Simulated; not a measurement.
# SrFeTe2: from a guess to a relaxed structure

Where does this trial cell of SrFeTe2 go when cell and atoms are let free?

Method: DFT PBE, scalar-relativistic, plane waves, PAW.

## 1. The structure to begin with

Symmetry: P-3m1, No. 164, trigonal system. Conventional cell: a = 4.819 Å, b = 4.819 Å, c = 5.691 Å, α = 90.00°, β = 90.00°, γ = 120.00°. Sr (site symmetry -3m) is surrounded by 2 Fe at 2.85 Å and 6 Te at 3.12 Å. Fe (site symmetry -3m) has 2 Sr at 2.85 Å and 6 Te at 3.13 Å as nearest neighbours. Te (site symmetry 3m) is surrounded by 3 Sr at 3.12 Å and 3 Fe at 3.13 Å.

As a file:

```cif
data_structure
_symmetry_space_group_name_H-M 'P-3m1'
_symmetry_Int_Tables_number 164
_cell_length_a 4.8187
_cell_length_b 4.8187
_cell_length_c 5.6906
_cell_angle_alpha 90.000
_cell_angle_beta 90.000
_cell_angle_gamma 120.000
_cell_volume 114.43
loop_
_atom_site_label
_atom_site_type_symbol
_atom_site_symmetry_multiplicity
_atom_site_Wyckoff_symbol
_atom_site_fract_x
_atom_site_fract_y
_atom_site_fract_z
_atom_site_occupancy
Sr1 Sr 1 a 0.00000 0.00000 0.00000 1
Fe1 Fe 1 b 0.00000 0.00000 0.50000 1
Te1 Te 2 d 0.33333 0.66667 0.75229 1
```

Recipe of the guess: random cell by space group and Wyckoff sites (P-3m1, No. 164). Its size is a rough estimate.

## 2. A first look at the guess

Contents of input.yaml:

```yaml
crystal:
  lattice:
    - [4.81873025, 0.0, 0.0]
    - [-2.40936512, 4.17314281, 0.0]
    - [0.0, 0.0, 5.69058399]
  atoms:
    - { symbol: Sr, position: [0.0, 0.0, 0.0] }
    - { symbol: Fe, position: [0.0, 0.0, 0.5], spin: 4.0 }
    - { symbol: Te, position: [0.33333333, 0.66666667, 0.75228697] }
    - { symbol: Te, position: [0.66666667, 0.33333333, 0.24771303] }
basis:
  ecutwfc: 420
kpoints:
  mp_grid: { grid: [6, 6, 4] }
hamiltonian:
  xc: pbe
scf:
  occupations: { method: gaussian, width: 0.1 }
  lower_state_search: "off"
output:
  forces: true
  stress: true
  eigenvalues: true
  populations: true
magnetization:
  spin_polarized: true
```

Started as:

```
$ dft run input.yaml --threads 1 --pin off --max-ram 2560MiB --backend cpu --events-out ev --progress --plain --runs-dir out
```

Output, cut to the lines that bear on the results:

```text
[...]
SCF converged after 18 iterations
an eigenvalue changed by more than its tolerance at an iteration that met the thresholds in force, so the SCF went on 2 times, its first undamped step at iteration 16: the last check found none over its tolerance
Magnetization: 3.7459 μB (30.8730 up, 27.1270 down)
Absolute magnetization: 3.8080 μB (∫|ρ↑−ρ↓|, with the PAW one-centre terms)
Spin contamination: 0.0809 ħ² per cell (⟨S²⟩ above its minimum at these occupations)
Per-site moments (μB) at R_I (Å): [(0.0022662861818158217, 1.1736829479375002), (3.24847450188367, 1.1736829479375002), (0.13215618662864356, 1.2865183662934607), (0.13215618662864348, 1.2865183662934607)]
Free energy (F): -21985.122745 eV
[...]
E sigma→0 (E₀):  -21985.114782 eV
Entropy (-TS):   -0.015926 eV (-3.982 meV/atom)
Fermi energy:    9.137817 eV
[...]
--- Forces (eV/Å), atoms counted from 1 ---
  atom   1  Sr     0.00000000     0.00000000     0.00000000
  atom   2  Fe     0.00000000    -0.00000000     0.00000000
  atom   3  Te    -0.00000000     0.00000000    -1.47542043
  atom   4  Te     0.00000000    -0.00000000     1.47542043
[...]
--- Stress (GPa, compression-positive) ---
       -0.619226      -0.000000       0.000000
       -0.000000      -0.619226      -0.000000
        0.000000      -0.000000      13.207751
  P = ⅓ Tr σ = 3.9898 GPa (39.898 kbar)
--- Band table (eV; the first three rows and the last of 48) ---
[...]
--- Löwdin populations: 4 sites ---
  site symbol       q [e]    m [muB]
     0     Sr      8.4667     0.0100
     1     Fe     15.3670     3.3071
     2     Te     16.8053     0.2128
     3     Te     16.8053     0.2128
  spilling = 0.009580 (of n_electrons = 58.000000)
```

It took 22 s on 1 thread of Arm Neoverse V2, shared host; peak memory 0.48 GiB.

By site:

```tsv
atom	moment in the atom's sphere (μB)	Löwdin electrons
Sr1	0.00	8.47
Fe2	3.25	15.37
Te3	0.13	16.81
Te4	0.13	16.81
```

The Löwdin counts miss 0.56 of the 58 electrons, which the atomic orbitals do not span, so they are no charges.

From the probe: pressure 4.0 GPa, largest force 1.48 eV/Å, gap on this mesh none (metal). A cheap, loose relaxation comes first.

## 3. A loose first relaxation

Changes to input.yaml since step 2:

```diff
@@ -26 +26,6 @@
   spin_polarized: true
+relax:
+  adjacent_minimum: "off"
+  f_tol: 0.04
+  max_steps: 70
+  cell: { stress_tol: 0.4 }
```

Started as:

```
$ dft run input.yaml --threads 1 --pin off --max-ram 2560MiB --backend cpu --events-out ev --progress --plain --runs-dir out
```

Output:

```text
Warning: RAYON_NUM_THREADS=1 ignored (pool sized by the plan → 1); use --threads N
Engine: dft, aarch64-unknown-linux-gnu
Pseudopotentials: kind: paw
Pseudopotential: Sr, paw, valence charge 10, recommended cutoff 420 eV (normal), Sr.paw
Pseudopotential: Fe, paw, valence charge 16, recommended cutoff 420 eV (normal), Fe.paw
Pseudopotential: Te, paw, valence charge 16, recommended cutoff 420 eV (normal), Te.paw
Functional definition: PBE
  parameter kappa = 0.804
  parameter beta = 0.06672455060314922
  exchange = pbe_x(kappa = kappa, mu = beta*pi^2/3)
  correlation = pbe_c(beta = beta)
Crystal: 4 atoms, lattice volume = 114.433 Å³
Basis set: ecut = 420 eV, 2239 PW (Γ), exchange–correlation on 72×72×80 points (8 copies of the dense FFT grid, shifted against one another)
Bands: 38, of which v1, the nominal top of the filled ones, is band 29 counted from 1 (28 counted from 0)
Symmetry: 12 space group operations
Space group: P-3m1 (ITA 164), of the structure as read, at distance tolerance 4.9e-5 Å
Magnetic group: BNS 164.85 (UNI 1315), of the structure as read, at distance tolerance 4.9e-5 Å
k-points: 24 of 144
Non-local potential: Sr, projectors of the file, l = 0: 3, l = 1: 2, l = 2: 2
Non-local potential: Fe, projectors of the file, l = 0: 3, l = 1: 2, l = 2: 3, l = 3: 1
Non-local potential: Te, projectors of the file, l = 0: 2, l = 1: 2, l = 2: 2, l = 3: 2
PAW form: soft (Blöchl's): semilocal exchange-correlation on the pseudo side does not see the compensation charge
PAW one-centre angular grid: Sr, 110 points (default); XC on 64 Gauss nodes
PAW one-centre angular grid: Fe, 590 points (default); XC on 64 Gauss nodes
PAW one-centre angular grid: Te, 590 points (default); XC on 64 Gauss nodes
Initial density: superposition of atomic densities (chi_scale 0.1, normalization cell, long waves kept (reshape's long-wave potential 0.00 eV rms))
Starting moments: Σ|m| = 4 μB on 1 of 4 sites
Initial wavefunctions: pseudopotential atomic-orbital guess
Functional: x = pbe(κ = 0.804, μ = 0.2195149727645171), c = pbe(β = 0.06672455060314922)
SCF iter   1: F=—  HF=-21986.395595 eV  |F-HF|=—  |Δ(HF+E_count)|=         —  Δρ=3.19e-2 (↑2.82e-2 ↓3.19e-2)  dr2=7.35e0  dr2_m=9.42e-2  M=3.941 μB ∫|m|=4.077 μB  β_m=0.30  ethr=3.10e-3  ⟨swp⟩=8.4  Hψ=9239  notcnv=0
preconditioner: auto → Kerker (q_TF=auto, 2.436 Å⁻¹)  [metal: Δε(μ)=0.028 eV  Ē_g=6.895 eV  σ=0.100 eV  W_gap=0.16  n_scr=22 (ndim 8)  ℏωp=16.3 eV  f_vac=0.002  D(μ)=3.20/eV (n_scr^D=22)]
spin=Collinear: Kerker preconditioning applied to the charge; magnetization (m = ρ↑ − ρ↓) channel mixes plain (no charge-response kernel on spin).
SCF iter   2: F=—  HF=-21985.827869 eV  |F-HF|=—  |Δ(HF+E_count)|=   5.68e-1  Δρ=4.85e-2 (↑1.58e-2 ↓4.85e-2)  dr2=3.84e0  dr2_m=7.79e-1  M=3.107 μB ∫|m|=3.312 μB  β_m=0.30  ethr=3.10e-3  ⟨swp⟩=2.9  Hψ=2908  notcnv=0  defer=129
SCF iter   3: F=—  HF=-21985.618944 eV  |F-HF|=—  |Δ(HF+E_count)|=   2.09e-1  Δρ=2.22e-2 (↑2.22e-2 ↓1.82e-2)  dr2=3.36e0  dr2_m=6.53e-2  M=3.892 μB ∫|m|=4.025 μB  β_m=0.30  ethr=3.10e-3  ⟨swp⟩=2.2  Hψ=2482  notcnv=0  defer=124
SCF iter   4: F=—  HF=-21985.068604 eV  |F-HF|=—  |Δ(HF+E_count)|=   5.50e-1  Δρ=1.67e-2 (↑1.42e-2 ↓1.67e-2)  dr2=1.88e-1  dr2_m=1.81e-1  M=3.777 μB ∫|m|=3.854 μB  β_m=0.30  ethr=3.10e-3  ⟨swp⟩=3.9  Hψ=3510  notcnv=0  defer=124
Mixer restart at iter 4: flushing history
spin-set hold released at iteration 4 (the charge has settled, or the pull on large starting moments outlasts its swing): the magnetisation degrees of freedom join the quasi-Newton model from the next iteration; the mixer history was flushed
SCF iter   5: F=—  HF=-21985.065147 eV  |F-HF|=—  |Δ(HF+E_count)|=   3.46e-3  Δρ=1.98e-2 (↑1.03e-2 ↓1.98e-2)  dr2=1.84e-1  dr2_m=2.14e-1  M=3.607 μB ∫|m|=3.695 μB  β_m=0.65  ethr=3.23e-4  ⟨swp⟩=1.8  Hψ=1967  notcnv=0  defer=118
SCF iter   6: F=—  HF=-21985.115798 eV  |F-HF|=—  |Δ(HF+E_count)|=   5.07e-2  Δρ=9.61e-3 (↑8.44e-3 ↓9.61e-3)  dr2=3.41e-1  dr2_m=1.95e-2  M=3.828 μB ∫|m|=3.916 μB  β_m=0.62  ethr=3.16e-4  ⟨swp⟩=2.1  Hψ=3003  notcnv=0  defer=118
SCF iter   7: F=—  HF=-21985.123341 eV  |F-HF|=—  |Δ(HF+E_count)|=   7.54e-3  Δρ=1.39e-2 (↑1.49e-3 ↓1.39e-2)  dr2=2.62e-1  dr2_m=5.30e-2  M=3.469 μB ∫|m|=3.564 μB  β_m=0.66  ethr=3.16e-4  ⟨swp⟩=2.0  Hψ=3268  notcnv=0  defer=118
SCF iter   8: F=—  HF=-21985.118150 eV  |F-HF|=—  |Δ(HF+E_count)|=   5.19e-3  Δρ=2.62e-3 (↑9.64e-4 ↓2.62e-3)  dr2=1.05e-2  dr2_m=2.00e-3  M=3.713 μB ∫|m|=3.787 μB  β_m=0.83  ethr=3.16e-4  ⟨swp⟩=2.0  Hψ=2003  notcnv=0  defer=116
SCF iter   9: F=—  HF=-21985.123690 eV  |F-HF|=—  |Δ(HF+E_count)|=   5.54e-3  Δρ=3.15e-3 (↑1.75e-3 ↓3.15e-3)  dr2=2.79e-2  dr2_m=8.98e-4  M=3.776 μB ∫|m|=3.843 μB  β_m=0.83  ethr=1.81e-5  ⟨swp⟩=2.0  Hψ=3253  notcnv=0  defer=116
SCF iter  10: F=—  HF=-21985.122609 eV  |F-HF|=—  |Δ(HF+E_count)|=   1.08e-3  Δρ=6.89e-4 (↑6.89e-4 ↓5.52e-4)  dr2=1.36e-3  dr2_m=1.05e-4  M=3.750 μB ∫|m|=3.813 μB  β_m=0.92  ethr=1.81e-5  ⟨swp⟩=2.0  Hψ=1999  notcnv=0  defer=112
SCF iter  11: F=—  HF=-21985.122703 eV  |F-HF|=—  |Δ(HF+E_count)|=   9.46e-5  Δρ=5.82e-4 (↑2.51e-4 ↓5.82e-4)  dr2=2.12e-4  dr2_m=1.31e-4  M=3.746 μB ∫|m|=3.808 μB  β_m=0.90  ethr=2.34e-6  ⟨swp⟩=2.2  Hψ=2390  notcnv=0  defer=112
SCF iter  12: F=—  HF=-21985.122717 eV  |F-HF|=—  |Δ(HF+E_count)|=   1.39e-5  Δρ=1.80e-4 (↑1.36e-4 ↓1.80e-4)  dr2=5.14e-5  dr2_m=9.31e-6  M=3.750 μB ∫|m|=3.812 μB  β_m=0.95  ethr=3.65e-7  ⟨swp⟩=2.1  Hψ=2192  notcnv=0  defer=112
SCF iter  13: F=—  HF=-21985.122742 eV  |F-HF|=—  |Δ(HF+E_count)|=   2.44e-5  Δρ=1.09e-4 (↑3.24e-5 ↓1.09e-4)  dr2=8.99e-6  dr2_m=3.67e-6  M=3.746 μB ∫|m|=3.808 μB  β_m=0.98  ethr=8.87e-8  ⟨swp⟩=2.1  Hψ=2151  notcnv=0  defer=112
SCF iter  14: F=—  HF=-21985.122745 eV  |F-HF|=—  |Δ(HF+E_count)|=   3.77e-6  Δρ=5.00e-5 (↑1.32e-5 ↓5.00e-5)  dr2=5.23e-6  dr2_m=4.39e-7  M=3.745 μB ∫|m|=3.807 μB  β_m=0.97  ethr=1.55e-8  ⟨swp⟩=2.0  Hψ=3075  notcnv=0  defer=112
iter 15 did not close the SCF: its close was put off until two iterations running show no level that it waits for move by more than its bar (scf_convergence_deferred on its scf_iter line)
SCF iter  15: F=-21985.122745 eV  HF=-21985.122745 eV  |F-HF|=3.23e-9  |Δ(HF+E_count)|=   1.03e-7  Δρ=6.70e-6 (↑3.17e-6 ↓6.70e-6)  dr2=7.86e-8  dr2_m=1.29e-8  M=3.746 μB ∫|m|=3.807 μB  β_m=0.89  ethr=1.72e-10  ⟨swp⟩=13.2  Hψ=8905  notcnv=0
iter 16 did not close the SCF: its close was put off until two iterations running show no level that it waits for move by more than its bar (scf_convergence_deferred on its scf_iter line)
SCF iter  16: F=-21985.122745 eV  HF=-21985.122745 eV  |F-HF|=9.97e-9  |Δ(HF+E_count)|=   5.66e-8  Δρ=3.58e-6 (↑9.63e-7 ↓3.58e-6)  dr2=2.07e-8  dr2_m=2.70e-9  M=3.746 μB ∫|m|=3.807 μB  β_m=0.88  ethr=1.35e-10  ⟨swp⟩=2.4  Hψ=6427  notcnv=0
SCF iter  17: F=-21985.122745 eV  HF=-21985.122745 eV  |F-HF|=8.12e-9  |Δ(HF+E_count)|=   1.99e-9  Δρ=2.64e-6 (↑5.70e-7 ↓2.64e-6)  dr2=1.17e-8  dr2_m=1.37e-9  M=3.746 μB ∫|m|=3.807 μB  ethr=3.57e-11  ⟨swp⟩=1.5  Hψ=4955  notcnv=0
SCF 1 converged in 17 iterations: F = -21985.122745 eV  dr2 = 1.17e-8
relax step   1: F+E_penalty+E_count = -21985.12274537 eV  Δ(F+E_penalty+E_count) = +0.000e0 eV  max|allowed force component| = 1.475e0 eV/Å  Δτ_max = 0.0000 Å  P = +3.990 GPa  Ω = 114.433 Å³  (17 SCF iters, dr2 threshold 1.00e-7 eV, accepted)
[... from here on, the SCF cycles and remarks between the steps are left out ...]
relax step   2: F+E_penalty+E_count = -21985.91413123 eV  Δ(F+E_penalty+E_count) = -7.914e-1 eV  max|allowed force component| = 5.968e-1 eV/Å  Δτ_max = 0.1777 Å  P = +1.247 GPa  Ω = 118.815 Å³  energy of the carried Pulay correction = -6.690e-4 eV  (8 SCF iters, dr2 threshold 4.00e-7 eV, accepted)
relax step   3: F+E_penalty+E_count = -21986.36613039 eV  Δ(F+E_penalty+E_count) = -4.520e-1 eV  max|allowed force component| = 2.327e-1 eV/Å  Δτ_max = 0.0748 Å  P = +0.500 GPa  Ω = 119.566 Å³  energy of the carried Pulay correction = -7.811e-4 eV  (8 SCF iters, dr2 threshold 4.00e-7 eV, accepted)
relax step   4: F+E_penalty+E_count = -21986.66756507 eV  Δ(F+E_penalty+E_count) = -3.014e-1 eV  max|allowed force component| = 3.581e-3 eV/Å  Δτ_max = 0.0360 Å  P = +0.172 GPa  Ω = 118.976 Å³  energy of the carried Pulay correction = -6.931e-4 eV  (8 SCF iters, dr2 threshold 4.00e-7 eV, accepted)
relax step   5: F+E_penalty+E_count = -21986.83771641 eV  Δ(F+E_penalty+E_count) = -1.702e-1 eV  max|allowed force component| = 6.170e-2 eV/Å  Δτ_max = 0.0079 Å  P = -0.216 GPa  Ω = 117.875 Å³  energy of the carried Pulay correction = -5.276e-4 eV  (7 SCF iters, dr2 threshold 4.00e-7 eV, accepted)
relax step   6: F+E_penalty+E_count = -21986.86332610 eV  Δ(F+E_penalty+E_count) = -2.561e-2 eV  max|allowed force component| = 2.459e-1 eV/Å  Δτ_max = 0.0360 Å  P = +0.739 GPa  Ω = 113.263 Å³  energy of the carried Pulay correction = +1.830e-4 eV  (11 SCF iters, dr2 threshold 4.00e-7 eV, accepted)
relax step   7: F+E_penalty+E_count = -21986.87162991 eV  Δ(F+E_penalty+E_count) = -8.304e-3 eV  max|allowed force component| = 1.565e-1 eV/Å  Δτ_max = 0.0466 Å  P = -0.360 GPa  Ω = 115.777 Å³  energy of the carried Pulay correction = -2.078e-4 eV  (9 SCF iters, dr2 threshold 4.00e-7 eV, accepted)
relax step   8: F+E_penalty+E_count = -21986.87659489 eV  Δ(F+E_penalty+E_count) = -4.965e-3 eV  max|allowed force component| = 2.813e-2 eV/Å  Δτ_max = 0.0211 Å  P = +0.247 GPa  Ω = 115.121 Å³  energy of the carried Pulay correction = -1.067e-4 eV  (8 SCF iters, dr2 threshold 4.00e-7 eV, accepted)
relax step   9: F+E_penalty+E_count = -21986.87754794 eV  Δ(F+E_penalty+E_count) = -9.530e-4 eV  max|allowed force component| = 1.255e-3 eV/Å  Δτ_max = 0.0033 Å  P = +0.015 GPa  Ω = 115.399 Å³  energy of the carried Pulay correction = -1.495e-4 eV  (7 SCF iters, dr2 threshold 4.00e-7 eV, accepted)
relax step  10: F+E_penalty+E_count = -21986.95767080 eV  Δ(F+E_penalty+E_count) = -8.012e-2 eV  max|allowed force component| = 2.180e-3 eV/Å  Δτ_max = 0.0000 Å  P = +1.050 GPa  Ω = 115.399 Å³  stress off target by 2.85e0 GPa  SCF on the basis re-selected at this cell (its energy is not comparable with the rows above)  (9 SCF iters)
relax step  11: F+E_penalty+E_count = -21986.98898289 eV  Δ(F+E_penalty+E_count) = -3.131e-2 eV  max|allowed force component| = 3.179e-3 eV/Å  Δτ_max = 0.0002 Å  P = +0.511 GPa  Ω = 116.237 Å³  energy of the carried Pulay correction = -1.301e-4 eV  (9 SCF iters, dr2 threshold 4.00e-7 eV, accepted)
relax step  12: F+E_penalty+E_count = -21986.99311628 eV  Δ(F+E_penalty+E_count) = -4.133e-3 eV  max|allowed force component| = 8.937e-3 eV/Å  Δτ_max = 0.0019 Å  P = -0.215 GPa  Ω = 117.478 Å³  energy of the carried Pulay correction = -3.428e-4 eV  (9 SCF iters, dr2 threshold 4.00e-7 eV, accepted)
relax step  13: F+E_penalty+E_count = -21986.99639482 eV  Δ(F+E_penalty+E_count) = -3.279e-3 eV  max|allowed force component| = 1.769e-4 eV/Å  Δτ_max = 0.0013 Å  P = +0.005 GPa  Ω = 117.185 Å³  energy of the carried Pulay correction = -2.927e-4 eV  (7 SCF iters, dr2 threshold 4.00e-7 eV, accepted)
relax step  14: F+E_penalty+E_count = -21986.99676005 eV  Δ(F+E_penalty+E_count) = -3.652e-4 eV  max|allowed force component| = 3.070e-5 eV/Å  Δτ_max = 0.0000 Å  P = +0.005 GPa  Ω = 117.185 Å³  stress off target by 7.56e-3 GPa  SCF on the basis re-selected at this cell (its energy is not comparable with the rows above)  (9 SCF iters)
basis re-selected at this cell: Δ(F+E_penalty+E_count) = -3.652e-4 eV, ΔP = +0.000 GPa vs the last step (what re-selecting the basis moved, of the pressure what is left beyond the Pulay correction that the steps carried, after the strain that the cell walked since its last selection, with what the two solves' SCF thresholds leave and, on support functions, any second-order correction that the steps lacked; it is no measure of the basis error at this ecutwfc). The dense FFT grid was sized anew with the basis: this SCF ran on 30×30×50 points, the steps before it on 30×30×48, so part of this shift can come from that change (see relax.cell in the input reference). This SCF's stress stands 7.56e-3 GPa from its target on what of the cell is left free (relax.cell.stress_tol is 4.00e-1 GPa) and its largest allowed force component is 3.07e-5 eV/Å (relax.f_tol is 4.00e-2 eV/Å): within both
SCF converged after 9 iterations
Magnetization: 3.9337 μB (30.9669 up, 27.0331 down)
Absolute magnetization: 3.9798 μB (∫|ρ↑−ρ↓|, with the PAW one-centre terms)
Spin contamination: 0.0410 ħ² per cell (⟨S²⟩ above its minimum at these occupations)
Per-site moments (μB) at R_I (Å): [(0.04404176765243097, 1.3619765809106354), (3.342161950122476, 1.1925083959161207), (0.11944917450215818, 1.1925083959161207), (0.11944917450215808, 1.192508395916121)]
Free energy (F): -21986.996760 eV
Harris-Foulkes:  -21986.996760 eV  (|F-HF|=1.24e-10)
Internal energy: -21986.982100 eV  (E = F + TS)
E sigma→0 (E₀):  -21986.989430 eV
Entropy (-TS):   -0.014660 eV (-3.665 meV/atom)
Fermi energy:    9.208736 eV
--- Per-component energies (eV) ---
  E_band       = -949.785296
  E_kinetic    = 949.269451
  E_local      = -6818.344653  (includes V_loc(G=0)·N_el)
  E_nonlocal   = -188.439524
  E_hartree    = 3367.840066
  E_xc         = -536.829867
  E_vxc        = -518.210632  (∫ρ·V_xc dr)
  E_paw        = -13392.276119  (= ΣΔE_a)
  E_vpaw       = -1109.741159  (= ΣTr[D̂ρ^β])
  E_aug_tail   = 0.000571  (compensation charges beyond the density's cutoff)
  E_ewald      = -5368.202026
  E_smearing   = -0.014660  (= −TS)
  E_closure    = 0.000000  (closes the sum)
  Σ components = -21986.996760   (vs F -21986.996760, Δ=0.00e0)
--- Forces (eV/Å), atoms counted from 1 ---
  atom   1  Sr     0.00000000     0.00000000     0.00000000
  atom   2  Fe     0.00000000     0.00000000     0.00000000
  atom   3  Te     0.00000000    -0.00000000     0.00003070
  atom   4  Te    -0.00000000     0.00000000    -0.00003070
  max |Σ_I F_I| component: 4.34e-19 eV/Å
--- Stress (GPa, compression-positive) ---
        0.007565       0.000000       0.000000
       -0.000000       0.007565      -0.000000
        0.000000      -0.000000      -0.001120
  P = ⅓ Tr σ = 0.0047 GPa (0.047 kbar)
--- Band table (eV; the first three rows and the last of 48) ---
  k-point 0 ↑: bands = ["-80.0450", "-46.4336", "-46.4336", "-45.4173", "-27.0965", "-27.0965", "-27.0929", "-27.0929", "-27.0918", "-27.0918", "-27.0917", "-27.0917", "-27.0858", "-27.0857", "-26.0689", "-8.1579", "-8.0818", "-8.0818", "-2.5638", "-1.2303", "4.4677", "5.2666", "5.2666", "6.0116", "6.0116", "7.0354", "8.5774", "8.5774", "8.7144", "8.7239", "8.7239", "11.0445", "12.0057", "12.2349", "12.7684", "12.7684", "13.5186", "13.5186"]
[... 3 lines left out ...]
--- Relaxed structure (12 steps of the walk, 12 accepted, 2 SCFs on fresh bases) ---
  F+E_penalty+E_count = -21986.99676005 eV   max|allowed force component| = 3.070e-5 eV/Å   (the final SCF, on the basis selected at the relaxed cell)
  cell:  # Å, volume = 117.1845 Å³
    - [4.320991494816972, -2.588571355466669e-9, 3.0361797351134575e-17]
    - [-2.160495745166717, 3.7420884053422783, -3.442950688010022e-17]
    - [3.5855162850888025e-17, -2.624780093777253e-17, 7.247242496504496]
  atoms:
    - { symbol: Sr, position: [1.5216242562689412e-34, -1.279807482377097e-34, 1.8290461706832382e-18] }
    - { symbol: Fe, position: [-7.703719777548943e-34, -7.703719777548943e-34, 0.5] }
    - { symbol: Te, position: [0.3333333333333333, 0.6666666666666666, 0.7015606798951871] }
    - { symbol: Te, position: [0.6666666666666666, 0.3333333333333333, 0.29843932010481294] }
--- Löwdin populations: 4 sites ---
  site symbol       q [e]    m [muB]
     0     Sr      8.4963     0.0298
     1     Fe     15.2389     3.3490
     2     Te     16.8608     0.2562
     3     Te     16.8608     0.2562
  spilling = 0.009367 (of n_electrons = 58.000000)
```

Run time: 2.9 min. Hardware: 1 thread of Arm Neoverse V2, shared host; peak memory 0.5 GiB.

Step by step:

```csv
step,E - E(step 1) (eV/cell),largest force component (eV/Å),pressure (GPa),volume (Å³)
1,0.0000,1.4754,3.99,114.43
2,-0.7914,0.5968,1.25,118.82
3,-1.2434,0.2327,0.50,119.57
4,-1.5448,0.0036,0.17,118.98
5,-1.7150,0.0617,-0.22,117.88
6,-1.7406,0.2459,0.74,113.26
7,-1.7489,0.1565,-0.36,115.78
8,-1.7539,0.0281,0.25,115.12
9,-1.7548,0.0013,0.01,115.40
10,-1.8349,0.0022,1.05,115.40
11,-1.8662,0.0032,0.51,116.24
12,-1.8704,0.0089,-0.22,117.48
13,-1.8736,0.0002,0.00,117.18
14,-1.8740,0.0000,0.00,117.18
```

Step 1 is the start. Steps 10, 14 each repeat the geometry before them on a plane-wave basis chosen anew, so the energy can jump there without any move.

|  | before | after | change |
| --- | --- | --- | --- |
| a (Å) | 4.819 | 4.321 | -10.3 % |
| b (Å) | 4.819 | 4.321 | -10.3 % |
| c (Å) | 5.691 | 7.247 | +27.4 % |
| volume (Å³/atom) | 28.61 | 29.30 | +2.4 % |
| shortest distance (Å) | 2.845 | 2.891 | +1.6 % |
| space group (0.01 Å) | P-3m1 | P-3m1 | same |

The run keeps the 12 symmetry operations of the start, so it could not have lowered the symmetry.

Site by site:

```tsv
atom	moment in the atom's sphere (μB)	Löwdin electrons
Sr1	0.04	8.50
Fe2	3.34	15.24
Te3	0.12	16.86
Te4	0.12	16.86
```

The Löwdin counts miss 0.54 of the 58 electrons, which the atomic orbitals do not span, so they are no charges.

(Part 1 of 2 ends here.)
